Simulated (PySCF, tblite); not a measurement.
# C₆H₉BClN: geometry, infrared bands and NMR shifts

Wanted: the infrared bands and NMR shifts of C₆H₉BClN (`CC#CCC#[N+][BH2-]CCl`), by calculation.

Programs: tblite 0.8.0 and PySCF 2.14.0, with density-fitted response routines of our own. Each step states its level of theory. These are calculated values for one molecule in the gas phase, unless marked as measured. Atoms count from 0, in the outputs and in this text.

## Step 1: The molecule as given

18 atoms, charge 0, multiplicity 1; geometry from: force field or distance geometry start.

Bonds of the start (Å): C0–C1 1.46, C1–C2 1.21, C2–C3 1.48, C3–C4 1.48, C4–N5 1.16, N5–B6 1.50, B6–C7 1.60, C7–Cl8 1.77, C0–H9 1.13, C0–H10 1.13, C0–H11 1.11, C3–H12 1.09, C3–H13 1.11, B6–H14 1.18, B6–H15 1.19, C7–H16 1.11, C7–H17 1.13.

## Step 2: Optimising the geometry with GFN2-xTB

Job settings and geometry (Å):

```
{"job": {"kind": "relax", "xc": "GFN2-xTB", "basis": "xTB"}, "charge": 0, "multiplicity": 1}
C      2.695500     2.575800     0.501000
C      2.324500     1.254000    -0.007100
C      2.061500     0.141000    -0.415600
C      1.737800    -1.203000    -0.942200
C      0.276100    -1.326000    -0.758700
N     -0.875600    -1.425500    -0.653900
B     -2.358600    -1.574200    -0.515800
C     -3.083900    -0.160000    -0.708900
Cl    -3.795400     0.435900     0.802800
H      2.250000     2.760000     1.520200
H      2.230000     3.299700    -0.231800
H      3.798500     2.705900     0.551900
H      2.029900    -1.312100    -1.983700
H      2.290500    -1.988900    -0.378300
H     -2.787900    -2.306200    -1.336800
H     -2.574200    -2.054400     0.554900
H     -2.307700     0.526200    -1.098600
H     -3.919700    -0.342000    -1.440600
```

Started as:

```bash
$ OMP_NUM_THREADS=1 python probes_run.py task.json out
```

The driver reads the jobs from task.json and runs them one after another.

What it wrote:

```text
step      E/eV     max force
  0    -708.45821    1.395
  1    -708.58126    2.679
  2    -708.65232    2.189
  3    -708.75761    0.611
  4    -708.80299    0.837
  5    -708.80963    2.545
  6    -708.84489    0.496
  7    -708.85815    0.440
  8    -708.87272    0.396
  9    -708.87718    0.175
 10    -708.88103    0.142
 11    -708.88319    0.179
 12    -708.88488    0.101
 13    -708.88606    0.088
 14    -708.88709    0.100
 15    -708.88800    0.113
 16    -708.88891    0.072
 17    -708.88974    0.065
 18    -708.89042    0.066
 19    -708.89102    0.072
 20    -708.89166    0.083
 21    -708.89245    0.094
 22    -708.89340    0.091
 23    -708.89451    0.095
 24    -708.89587    0.088
 25    -708.89760    0.120
 26    -708.89984    0.136
 27    -708.90278    0.128
 28    -708.90672    0.167
 29    -708.91157    0.230
 30    -708.91695    0.203
 31    -708.92204    0.172
 32    -708.92393    0.303
 33    -708.93023    0.190
 34    -708.93474    0.165
 35    -708.94229    0.187
 36    -708.94631    0.155
 37    -708.95002    0.156
 38    -708.95329    0.140
 39    -708.95687    0.172
 40    -708.96141    0.156
 41    -708.96619    0.150
 42    -708.96789    0.100
 43    -708.97016    0.109
 44    -708.97288    0.151
 45    -708.97606    0.184
 46    -708.97930    0.133
 47    -708.98163    0.131
 48    -708.98456    0.142
 49    -708.98759    0.204
 50    -708.99111    0.170
 51    -708.99278    0.092
 52    -708.99387    0.111
 53    -708.99465    0.097
 54    -708.99618    0.080
 55    -708.99754    0.093
 56    -708.99904    0.085
 57    -709.00003    0.075
 58    -709.00092    0.080
 59    -709.00190    0.088
 60    -709.00294    0.071
 61    -709.00370    0.068
 62    -709.00422    0.050
 63    -709.00476    0.065
 64    -709.00554    0.088
 65    -709.00655    0.085
 66    -709.00747    0.061
 67    -709.00807    0.053
 68    -709.00849    0.063
 69    -709.00900    0.069
 70    -709.00968    0.055
 71    -709.01084    0.050
 72    -709.01122    0.063
 73    -709.01196    0.073
 74    -709.01271    0.073
 75    -709.01373    0.073
 76    -709.01453    0.053
 77    -709.01498    0.045
 78    -709.01522    0.040
 79    -709.01544    0.039
 80    -709.01569    0.045
 81    -709.01591    0.033
 82    -709.01608    0.031
 83    -709.01622    0.038
 84    -709.01638    0.032
 85    -709.01658    0.032
 86    -709.01678    0.031
 87    -709.01697    0.028
 88    -709.01715    0.032
 89    -709.01734    0.035
 90    -709.01757    0.027
 91    -709.01786    0.033
 92    -709.01815    0.034
 93    -709.01835    0.025
 94    -709.01848    0.023
 95    -709.01862    0.031
 96    -709.01886    0.052
 97    -709.01925    0.068
 98    -709.01977    0.064
 99    -709.02022    0.048
100    -709.02057    0.051
101    -709.02081    0.050
102    -709.02111    0.044
103    -709.02127    0.028
104    -709.02140    0.032
105    -709.02149    0.090
106    -709.02168    0.061
107    -709.02200    0.069
108    -709.02320    0.117
109    -709.02372    0.134
110    -709.02415    0.206
111    -709.02473    0.065
112    -709.02532    0.091
113    -709.02581    0.091
114    -709.02615    0.048
115    -709.02636    0.043
116    -709.02659    0.038
117    -709.02696    0.064
118    -709.02759    0.078
119    -709.02854    0.067
120    -709.02958    0.159
121    -709.03041    0.066
122    -709.03133    0.082
123    -709.03188    0.042
124    -709.03234    0.066
125    -709.03267    0.058
126    -709.03294    0.038
127    -709.03318    0.035
128    -709.03340    0.041
129    -709.03359    0.050
130    -709.03377    0.041
131    -709.03396    0.028
132    -709.03415    0.030
133    -709.03430    0.032
134    -709.03442    0.024
135    -709.03451    0.021
136    -709.03459    0.018
137    -709.03465    0.018
138    -709.03470    0.016
139    -709.03474    0.016
140    -709.03480    0.021
141    -709.03486    0.031
142    -709.03493    0.026
143    -709.03501    0.022
144    -709.03508    0.025
145    -709.03517    0.029
146    -709.03525    0.034
147    -709.03531    0.029
148    -709.03536    0.019
149    -709.03539    0.016
150    -709.03541    0.014
151    -709.03542    0.011
152    -709.03543    0.005
```

Step by step: (not every step is listed)

```
step  energy from step 0 (eV)  largest force (eV/Å)
   0                   0.0000                1.3949
   1                  -0.1231                2.6795
   2                  -0.1941                2.1892
   3                  -0.2994                0.6113
   4                  -0.3448                0.8373
   5                  -0.3514                2.5452
   6                  -0.3867                0.4962
   7                  -0.3999                0.4405
   8                  -0.4145                0.3959
  21                  -0.4342                0.0937
  34                  -0.4765                0.1652
  47                  -0.5234                0.1315
  60                  -0.5447                0.0709
  73                  -0.5538                0.0729
  86                  -0.5586                0.0307
  99                  -0.5620                0.0478
 112                  -0.5671                0.0912
 125                  -0.5745                0.0582
 138                  -0.5765                0.0164
 147                  -0.5771                0.0295
 148                  -0.5771                0.0191
 149                  -0.5772                0.0162
 150                  -0.5772                0.0144
 151                  -0.5772                0.0108
 152                  -0.5772                0.0051
```

Distances of close pairs at the start and the end, largest changes first:

```
  bond  before (Å)  after (Å)  change (Å)
 C3–C4       1.478      1.437      -0.042
C0–H10       1.130      1.089      -0.041
 B6–C7       1.601      1.642      +0.041
 C0–H9       1.127      1.089      -0.038
C7–H17       1.126      1.089      -0.037
 N5–B6       1.497      1.473      -0.024
C0–H11       1.112      1.089      -0.022
 C0–C1       1.464      1.442      -0.022
```

The next job starts from the end point, and lists it.

## Step 3: Harmonic vibrations with GFN2-xTB

Job settings and geometry (Å):

```
{"job": {"kind": "ir", "xc": "GFN2-xTB", "basis": "xTB"}, "charge": 0, "multiplicity": 1}
C      2.161667     2.512333     0.504376
C      2.017787     1.166768     0.006090
C      1.926768     0.046216    -0.407687
C      1.709838    -1.312485    -0.894515
C      0.294318    -1.553131    -0.846711
N     -0.845169    -1.677171    -0.779828
B     -2.304372    -1.606785    -0.590375
C     -2.656604    -0.004261    -0.662930
Cl    -1.692889     0.988262     0.478101
H      1.584897     2.618325     1.421965
H      1.784029     3.219869    -0.232267
H      3.209077     2.730442     0.709236
H      2.073194    -1.416546    -1.923027
H      2.230898    -2.035346    -0.256967
H     -2.816411    -2.186315    -1.494108
H     -2.522386    -2.087619     0.474943
H     -2.465145     0.428179    -1.645089
H     -3.698257     0.175582    -0.402383
```

What it wrote:

```text
mode    cm-1     km/mol
  1     -53.3      0.23
  2      14.5      0.52
  3      30.4      1.11
  4      57.6      2.68
  5      97.1      2.14
  6     163.9      1.77
  7     207.4      9.62
  8     218.1      1.78
  9     249.4      3.12
 10     297.6      0.18
 11     308.8      0.94
 12     318.2      0.04
 13     404.3      0.63
 14     484.2      3.90
 15     628.0      0.68
 16     661.8     33.32
 17     773.4      0.58
 18     781.9      0.69
 19     827.8      4.77
 20     864.6     15.90
 21     892.8      1.13
 22     947.6      5.77
 23    1019.4      1.86
 24    1023.1     10.82
 25    1036.9     89.18
 26    1054.4     62.70
 27    1106.1      1.21
 28    1128.3      6.59
 29    1172.4     20.47
 30    1190.4     13.66
 31    1213.9     15.55
 32    1258.3     32.89
 33    1382.1      8.16
 34    1386.0     11.97
 35    1441.0      7.71
 36    1445.6     11.26
 37    1446.9      2.76
 38    2384.2     17.77
 39    2417.3     32.35
 40    2462.7    166.78
 41    2471.5    148.17
 42    2921.2      3.29
 43    2935.6      8.92
 44    2973.4     23.40
 45    2994.5     19.36
 46    3011.1     23.92
 47    3016.4     13.22
 48    3021.5      9.75
```

Which atoms move in the most intense modes:

```
cm⁻¹  km/mol                                atoms
 662    33.3  B6 22 %, H17 19 %, C7 15 %, C3 14 %
1037    89.2          H15 36 %, H14 24 %, B6 19 %
1054    62.7   N5 25 %, C3 21 %, B6 13 %, C4 13 %
1258    32.9          C3 43 %, H12 17 %, H13 16 %
2417    32.4                     C1 49 %, C2 48 %
2463   166.8                   H14 79 %, H15 12 %
2472   148.2                   H15 80 %, H14 13 %
3011    23.9                             H11 90 %
```

## Step 4: Nuclear shieldings: PBE0/pcSseg-1

The job, as its differences from that of step 3:

```diff
@@ -1,2 +1,2 @@
-{"job": {"kind": "ir", "xc": "GFN2-xTB", "basis": "xTB"}, "charge": 0, "multiplicity": 1}
+{"job": {"kind": "nmr", "xc": "PBE0", "basis": "pcSseg-1"}, "charge": 0, "multiplicity": 1}
 C      2.161667     2.512333     0.504376
```

Method: GIAO PBE0/pcSseg-1 NMR shielding, non-relativistic, gas phase.

What it wrote:

```text
coarse grid: 15872 points
cycle   1  E = -773.0295561554  dE =  1.254e+00  |g| = 5.674e-01  |ddm| = 4.177e+00
cycle   2  E = -772.8408299241  dE =  1.887e-01  |g| = 1.087e+00  |ddm| = 1.433e+00
cycle   3  E = -773.1132696915  dE = -2.724e-01  |g| = 2.189e-01  |ddm| = 8.307e-01
cycle   4  E = -773.1233127444  dE = -1.004e-02  |g| = 6.132e-02  |ddm| = 2.222e-01
cycle   5  E = -773.1239887463  dE = -6.760e-04  |g| = 2.699e-02  |ddm| = 5.627e-02
cycle   6  E = -773.1241432466  dE = -1.545e-04  |g| = 8.949e-03  |ddm| = 2.419e-02
cycle   7  E = -773.1241623476  dE = -1.910e-05  |g| = 1.856e-03  |ddm| = 7.711e-03
cycle   8  E = -773.1241631055  dE = -7.578e-07  |g| = 4.636e-04  |ddm| = 1.908e-03
final grid: 149544 points
cycle   9  E = -773.1743760649  dE = -4.739e-05  |g| = 7.753e-03  |ddm| = 4.133e-02
cycle  10  E = -773.1743741210  dE =  1.944e-06  |g| = 8.262e-03  |ddm| = 1.478e-02
cycle  11  E = -773.1743892585  dE = -1.514e-05  |g| = 2.630e-03  |ddm| = 7.618e-03
cycle  12  E = -773.1743907193  dE = -1.461e-06  |g| = 5.737e-04  |ddm| = 1.905e-03
cycle  13  E = -773.1743907829  dE = -6.363e-08  |g| = 1.742e-04  |ddm| = 4.750e-04
cycle  14  E = -773.1743907893  dE = -6.446e-09  |g| = 6.719e-05  |ddm| = 1.743e-04
cycle  15  E = -773.1743907903  dE = -9.668e-10  |g| = 2.534e-05  |ddm| = 5.955e-05
converged SCF energy = -773.1743907903

GIAO shielding tensors (ppm)
atom      isotropic    diamagn.    paramagn.     s11        s22        s33       span
  0 C      182.305     253.304     -70.999    173.283    176.115    197.516     24.233
  1 C       92.384     264.422    -172.038      3.160      9.383    264.609    261.450
  2 C      118.618     267.751    -149.133     40.167     42.012    273.677    233.510
  3 C      176.096     256.421     -80.325    164.608    177.682    185.998     21.391
  4 C       69.266     273.308    -204.041    -27.779    -17.442    253.020    280.798
  5 N       32.607     332.548    -299.941   -113.132    -95.574    306.526    419.659
  6 B      132.848     189.331     -56.484    122.267    135.239    141.037     18.770
  7 C      138.895     250.910    -112.014    102.696    136.486    177.504     74.808
  8 Cl     930.886    1153.225    -222.339    805.805    888.271   1098.581    292.776
  9 H       29.513      32.125      -2.611     24.358     28.739     35.443     11.085
 10 H       29.579      29.710      -0.131     24.808     27.885     36.044     11.236
 11 H       29.764      24.923       4.841     24.416     27.454     37.422     13.006
 12 H       28.144      27.270       0.874     22.922     26.375     35.134     12.212
 13 H       28.054      28.063      -0.009     22.865     26.329     34.968     12.103
 14 H       29.845      28.926       0.919     26.034     29.241     34.260      8.226
 15 H       29.552      30.126      -0.574     26.090     28.923     33.644      7.554
 16 H       28.518      32.586      -4.069     22.984     26.905     35.664     12.680
 17 H       28.360      30.427      -2.066     22.275     27.224     35.582     13.307
```

Run time: 74 s. Hardware: 1 thread of Arm Neoverse N1, shared host; peak memory 0.92 GiB.

Shifts follow as δ = σ(reference) − σ, with reference shieldings (ppm) from runs at the same level and on the same kind of geometry: 1H TMS 31.72, 13C TMS 186.9, 15N NH3 267.7, 11B BF3·OEt2 100.1, 35Cl HCl 950. The references are single molecules in the gas phase, so shifts against H2O, NH3, PH3, H3PO4 or CFCl3 are not on the usual liquid scales and can be off by tens of ppm. Atoms listed in one row are averaged.

```csv
atoms,environment,σ (ppm),δ (ppm),δ scaled to CDCl3
C4,nitrilium-type carbon,69.3,117.7,112.9
C1,alkyne carbon,92.4,94.5,90.4
C2,alkyne carbon,118.6,68.3,64.8
C7,sp3 CH2 bonded to B and Cl,138.9,48.0,45.0
C3,sp3 CH2 α to a nitrile,176.1,10.8,8.7
C0,propargylic methyl carbon,182.3,4.6,2.6
"H12, H13",hydrogen on an sp3 CH2 α to a nitrile,28.10,3.62,3.52
"H16, H17",hydrogen on an sp3 CH2 bonded to B and Cl,28.44,3.28,3.20
"H9, H10, H11",hydrogen on a propargylic methyl carbon,29.62,2.10,2.08
"H14, H15","hydrogen on a boron bonded to C, N",29.70,2.02,–
N5,donor nitrogen of a Lewis adduct,32.6,235.1,–
B6,"boron bonded to C, N, 2 H",132.8,-32.8,–
Cl8,chlorine bonded to C,931,19,–
```

The scaled column applies a straight-line fit of computed shieldings to shifts measured in CDCl3, with any fitted terms for Cl, Br or S neighbours (root-mean-square error 0.16 ppm for H, 1.9 ppm for C).

Charges from the same density, by scheme (e):

```
atoms  Mulliken    IAO  Hirshfeld  ESP fit
   C0     -0.18  -0.44      -0.09    -0.66
   C1     -0.13   0.02      -0.02     0.11
   C2     -0.16  -0.10      -0.07    -0.09
   C3     -0.11  -0.29      -0.01    -0.42
   C4      0.27   0.24       0.18     0.44
   N5     -0.28   0.04       0.00    -0.19
   B6      0.11  -0.25      -0.05     0.14
   C7     -0.37  -0.34      -0.10    -0.14
  Cl8     -0.24  -0.16      -0.12    -0.26
```

Mayer bond orders: C0–C1 1.23, C1–C2 2.56, C2–C3 1.12, C3–C4 1.04, C4–N5 2.61, N5–B6 0.73, B6–C7 0.85, C7–Cl8 0.93.

## Step 5: Results

| quantity | value |
| --- | --- |
| strongest single infrared mode (GFN2-xTB) | 2463 cm⁻¹, 167 km/mol |
| zero-point energy (GFN2-xTB) | 83.1 kcal/mol |
| 13C shifts against TMS (PBE0/pcSseg-1) | 117.7, 94.5, 68.3, 48.0, 10.8, 4.6 ppm |
| 1H shifts against TMS (PBE0/pcSseg-1, means over atoms taken as alike) | 3.62, 3.28, 2.10, 2.02 ppm |
| 15N shifts against NH3 (PBE0/pcSseg-1) | 235.1 ppm |
| 11B shifts against BF3·OEt2 (PBE0/pcSseg-1) | -32.8 ppm |
| 35Cl shifts against HCl (PBE0/pcSseg-1) | 19 ppm |

The optimisation took 152 steps and gained 0.577 eV; among the close pairs (by a distance rule), C3–C4 changed most, from 1.478 to 1.437 Å. The lowest mode is imaginary (53i cm⁻¹), so the xTB geometry is not a minimum. The strongest single mode, at 2463 cm⁻¹, moves mainly H14. GFN2-xTB is a fitted tight-binding method: band positions and strengths are rough. Its intensities can rank the bands wrongly. At PBE0/pcSseg-1: Shielding is most anisotropic at N5 (span 420 ppm, paramagnetic term -300 ppm).
